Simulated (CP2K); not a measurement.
# PBE0/TZV2P-MOLOPT-PBE0-GTH (core potential) run of CuOH (SMILES [Cu]O)

Aim: the vertical singlet–triplet gap of CuOH at PBE0/TZV2P-MOLOPT-PBE0-GTH (core potential), from 2 runs. 

The calculation is run with CP2K 2026.2.

10 further runs of the same task are left out: 6 that didn't finish, 4 set aside as unsound or not needed.

## Step 1: The molecule

The species is CuOH (3 atoms), meant as a singlet with charge 0. As SMILES, `[Cu]O`. The shape is that of a PBE0-D4/def2-TZVP optimisation.

Bond lengths: Cu1–O2 1.785 Å, O2–H3 0.962 Å. Angles: Cu1–O2–H3 109.0°.

## Step 2: A single-point energy at PBE0/TZV2P-MOLOPT-PBE0-GTH (core potential)

Contents of run.inp:

```
&GLOBAL
 PROJECT_NAME run
 RUN_TYPE ENERGY
 PRINT_LEVEL MEDIUM
&END GLOBAL

&FORCE_EVAL
 METHOD QS
 &DFT
  BASIS_SET_FILE_NAME BASIS_MOLOPT_UZH
  BASIS_SET_FILE_NAME BASIS_ADMM_UZH
  POTENTIAL_FILE_NAME POTENTIAL_UZH
  CHARGE 0
  MULTIPLICITY 1
  ! Quickstep
  &QS
   METHOD GPW
   EPS_DEFAULT 1.0E-10
  &END QS
  &MGRID
   CUTOFF 400
   REL_CUTOFF 50
   NGRIDS 4
  &END MGRID
  ! cluster boundary conditions
  &POISSON
   PERIODIC NONE
   POISSON_SOLVER MULTIPOLE
  &END POISSON
  &SCF
   SCF_GUESS ATOMIC
   EPS_SCF 1.0E-06
   MAX_SCF 30
   &OT ON
    MINIMIZER DIIS
    PRECONDITIONER FULL_SINGLE_INVERSE
   &END OT
   &OUTER_SCF
    EPS_SCF 1.0E-06
    MAX_SCF 10
   &END OUTER_SCF
  &END SCF
  ! functional
  &XC
   &XC_FUNCTIONAL
    &PBE
     SCALE_X 0.75
     SCALE_C 1.0
    &END PBE
   &END XC_FUNCTIONAL
   &HF
    FRACTION 0.25
    &SCREENING
     EPS_SCHWARZ 1.0E-09
     SCREEN_ON_INITIAL_P F
    &END SCREENING
    &INTERACTION_POTENTIAL
     POTENTIAL_TYPE COULOMB
    &END INTERACTION_POTENTIAL
    &MEMORY
     MAX_MEMORY 1050
    &END MEMORY
   &END HF
  &END XC
  &AUXILIARY_DENSITY_MATRIX_METHOD
   ADMM_TYPE ADMMS
   EXCH_CORRECTION_FUNC PBEX
  &END AUXILIARY_DENSITY_MATRIX_METHOD
  ! extra output
  &PRINT
   &MOMENTS
    PERIODIC F
    REFERENCE COM
    MAX_MOMENT 1
   &END MOMENTS
   &MO_CUBES
    NLUMO 3
    NHOMO -1
    WRITE_CUBE F
   &END MO_CUBES
   &HIRSHFELD OFF
   &END HIRSHFELD
  &END PRINT
 &END DFT
 ! atoms, cell and kinds
 &SUBSYS
  ! vacuum box
  &CELL
   ABC [angstrom] 8.9 7.9 7.9
   PERIODIC NONE
  &END CELL
  &COORD
   Cu    -1.152790     0.285260    -0.596950
   O      0.412870     0.307820     0.260030
   H      0.739920    -0.593080     0.336920
  &END COORD
  &TOPOLOGY
   &CENTER_COORDINATES
   &END CENTER_COORDINATES
  &END TOPOLOGY
  &KIND Cu
   BASIS_SET ORB TZV2P-MOLOPT-PBE0-GTH-q11
   BASIS_SET AUX_FIT admm-tzp-q11
   POTENTIAL GTH-PBE0-q11
  &END KIND
  &KIND O
   BASIS_SET ORB TZV2P-MOLOPT-PBE0-GTH-q6
   BASIS_SET AUX_FIT admm-tzp-q6
   POTENTIAL GTH-PBE0-q6
  &END KIND
  &KIND H
   BASIS_SET ORB TZV2P-MOLOPT-PBE0-GTH-q1
   BASIS_SET AUX_FIT admm-tzp-q1
   POTENTIAL GTH-PBE0-q1
  &END KIND
 &END SUBSYS
&END FORCE_EVAL
```

On the command line:

```bash
$ OMP_NUM_THREADS=1 cp2k.psmp run.inp > run.out
```

Log:

```text
CP2K| version string:                                       CP2K version 2026.2
[...]
 GLOBAL| Method name                                                        CP2K
[...]
 GLOBAL| Run type                                                         ENERGY
[...]
 DFT| Spin restricted Kohn-Sham (RKS) calculation                            RKS
 DFT| Multiplicity                                                             1
[...]
 DFT| Charge                                                                   0
[...]
 FUNCTIONAL| PBE:
 QS| Method:                                                                 GPW
[...]
 QS| Density cutoff [a.u.]:                                                200.0
[...]
 QS| Relative density cutoff [a.u.]:                                        25.0
[...]
                             - Atoms:                                          3
[...]
                             - Spherical basis functions:                     84
[...]
 Number of electrons:                                                         18
[...]
     1 OT DIIS     0.80E-01    2.3     0.10398277       -63.9426214518 -6.39E+01
[...]
     3 OT DIIS     0.80E-01    1.3     0.00000082       -64.8187197036 -9.96E-10
  *** SCF run converged in     3 steps ***
[...]
  Overlap energy of the core charge distribution:               0.00000014815247
  Self energy of the core charge distribution:               -107.71734090813096
  Core Hamiltonian energy:                                     34.28842686758054
  Hartree energy:                                              19.81872701415231
  Exchange-correlation energy:                                 -8.88962023644939
  Hartree-Fock Exchange energy:                                -2.31891258886764
  Total energy:                                               -64.81871970356269
[...]
                     Mulliken Population Analysis
 #  Atom  Element  Kind  Atomic population                           Net charge
       1     Cu       1         10.511566                              0.488434
       2     O        2          6.603831                             -0.603831
       3     H        3          0.884603                              0.115397
 # Total charge                             18.000000                  0.000000
[...]
  Dipole moment [Debye]
    X= -0.3151759E+01 Y= -0.1079183E+01 Z= -0.1867690E+01  Total=      3.8192259
[...]
 HOMO - LUMO gap [eV] :    4.145730
 ENERGY| Total FORCE_EVAL ( QS ) energy [hartree]            -64.818719703562692
[...]
```

Run time: 44 s. Hardware: 1 thread of Arm Neoverse V2, shared host; peak memory 0.57 GiB.

## Step 3: The triplet

Contents of qs.inp:

```
&GLOBAL
    PROJECT_NAME qs
    RUN_TYPE ENERGY
    PRINT_LEVEL MEDIUM
&END GLOBAL

&FORCE_EVAL
    METHOD QS
    &DFT
        BASIS_SET_FILE_NAME BASIS_MOLOPT_UZH
        BASIS_SET_FILE_NAME BASIS_ADMM_UZH
        POTENTIAL_FILE_NAME POTENTIAL_UZH
        MULTIPLICITY 3
        UNRESTRICTED_KOHN_SHAM T
        &QS
            METHOD GPW
            EPS_DEFAULT 1.0E-10
        &END QS
        &MGRID
            CUTOFF 400
            REL_CUTOFF 50
            NGRIDS 4
        &END MGRID
        ! no periodic images
        &POISSON
            PERIODIC NONE
            POISSON_SOLVER MULTIPOLE
        &END POISSON
        &SCF
            SCF_GUESS ATOMIC
            EPS_SCF 1.0E-06
            MAX_SCF 40
            &OT
                MINIMIZER DIIS
                PRECONDITIONER FULL_ALL
            &END OT
            &OUTER_SCF
                EPS_SCF 1.0E-06
                MAX_SCF 5
            &END OUTER_SCF
        &END SCF
        ! exchange and correlation
        &XC
            &XC_FUNCTIONAL
                &PBE
                    SCALE_X 0.75
                    SCALE_C 1.0
                &END PBE
            &END XC_FUNCTIONAL
            ! exact exchange
            &HF
                FRACTION 0.25
                &SCREENING
                    EPS_SCHWARZ 1.0E-09
                &END SCREENING
                &MEMORY
                    MAX_MEMORY 1050
                &END MEMORY
            &END HF
        &END XC
        &AUXILIARY_DENSITY_MATRIX_METHOD
            ADMM_TYPE ADMMS
            EXCH_CORRECTION_FUNC PBEX
        &END AUXILIARY_DENSITY_MATRIX_METHOD
        &PRINT
            &MOMENTS
                PERIODIC F
                REFERENCE COM
                MAX_MOMENT 1
            &END MOMENTS
            &MO_CUBES
                NLUMO 1
                NHOMO -1
                WRITE_CUBE F
            &END MO_CUBES
            &HIRSHFELD OFF
            &END HIRSHFELD
        &END PRINT
    &END DFT
    ! structure
    &SUBSYS
        &CELL
            ABC 8.9 7.9 7.9
            PERIODIC NONE
        &END CELL
        &COORD
            Cu     3.503645     4.377890     3.483065
            O      5.069305     4.400450     4.340045
            H      5.396355     3.499550     4.416935
        &END COORD
        &KIND Cu
            BASIS_SET ORB TZV2P-MOLOPT-PBE0-GTH-q11
            BASIS_SET AUX_FIT admm-tzp-q11
            POTENTIAL GTH-PBE0-q11
        &END KIND
        &KIND O
            BASIS_SET ORB TZV2P-MOLOPT-PBE0-GTH-q6
            BASIS_SET AUX_FIT admm-tzp-q6
            POTENTIAL GTH-PBE0-q6
        &END KIND
        &KIND H
            BASIS_SET ORB TZV2P-MOLOPT-PBE0-GTH-q1
            BASIS_SET AUX_FIT admm-tzp-q1
            POTENTIAL GTH-PBE0-q1
        &END KIND
    &END SUBSYS
&END FORCE_EVAL
```

On the command line:

```bash
$ OMP_NUM_THREADS=1 cp2k.psmp qs.inp > qs.out
```

Log:

```text
CP2K| version string:                                       CP2K version 2026.2
[...]
 GLOBAL| Method name                                                        CP2K
[...]
 GLOBAL| Run type                                                         ENERGY
[...]
 DFT| Spin unrestricted (spin-polarized) Kohn-Sham calculation               UKS
 DFT| Multiplicity                                                             3
[...]
 DFT| Charge                                                                   0
[...]
 FUNCTIONAL| PBE:
 QS| Method:                                                                 GPW
[...]
 QS| Density cutoff [a.u.]:                                                200.0
[...]
 QS| Relative density cutoff [a.u.]:                                        25.0
[...]
                             - Atoms:                                          3
[...]
                             - Spherical basis functions:                     84
[...]
 Number of electrons:                                                         10
[...]
     1 OT DIIS     0.15E+00    4.3     0.05778418       -63.8386108764 -6.38E+01
[...]
    16 OT DIIS     0.15E+00    2.8     0.00000045       -64.7778716061 -2.96E-08
  *** SCF run converged in    16 steps ***
[...]
  Overlap energy of the core charge distribution:               0.00000014815247
  Self energy of the core charge distribution:               -107.71734090813096
  Core Hamiltonian energy:                                     33.83925498899568
  Hartree energy:                                              20.19564596933705
  Exchange-correlation energy:                                 -8.78263878019659
  Hartree-Fock Exchange energy:                                -2.31279302422696
  Total energy:                                               -64.77787160606928
[...]
                     Mulliken Population Analysis
 #  Atom  Element  Kind  Atomic population (alpha,beta) Net charge  Spin moment
       1     Cu       1         6.206000     4.369342     0.424658     1.836658
       2     O        2         3.352746     3.190827    -0.543573     0.161918
       3     H        3         0.441255     0.439831     0.118915     0.001424
 # Total charge and spin       10.000000     8.000000     0.000000     2.000000
[...]
  Dipole moment [Debye]
    X= -0.1214752E+01 Y= -0.1293054E+01 Z= -0.8241175E+00  Total=      1.9562163
[...]
 WARNING : did not converge in ot_eigensolver
 number of iterations          299  exceeded maximum
 current gradient / target gradient   1.7662020722064914E-005  /    1.0000000000000001E-005
[...]
 HOMO - LUMO gap [eV] :    3.670535
 ENERGY| Total FORCE_EVAL ( QS ) energy [hartree]            -64.777871606069283
[...]
```

Run time: 4.9 min. Hardware: 1 thread of Arm Neoverse V2, shared host; peak memory 0.73 GiB.

## Step 4: Results

At PBE0/TZV2P-MOLOPT-PBE0-GTH (core potential):

| quantity | value |
| --- | --- |
| singlet: total energy | -64.81872 Eh |
| singlet: dipole moment | 3.82 D |
| singlet: HOMO energy | -6.74 eV |
| singlet: LUMO energy | -2.59 eV |
| singlet: HOMO–LUMO gap | 4.15 eV |
| triplet: total energy | -64.77787 Eh |
| triplet: dipole moment | 1.96 D |
| triplet: HOMO energy (highest over α and β) | -5.98 eV |
| triplet: LUMO energy (lowest over α and β) | -4.25 eV |
| triplet: ⟨S²⟩ | 2.003 |
| vertical energy of the triplet above the singlet | 1.112 eV |

At this shape the triplet lies 1.11 eV (26 kcal/mol) above the singlet.
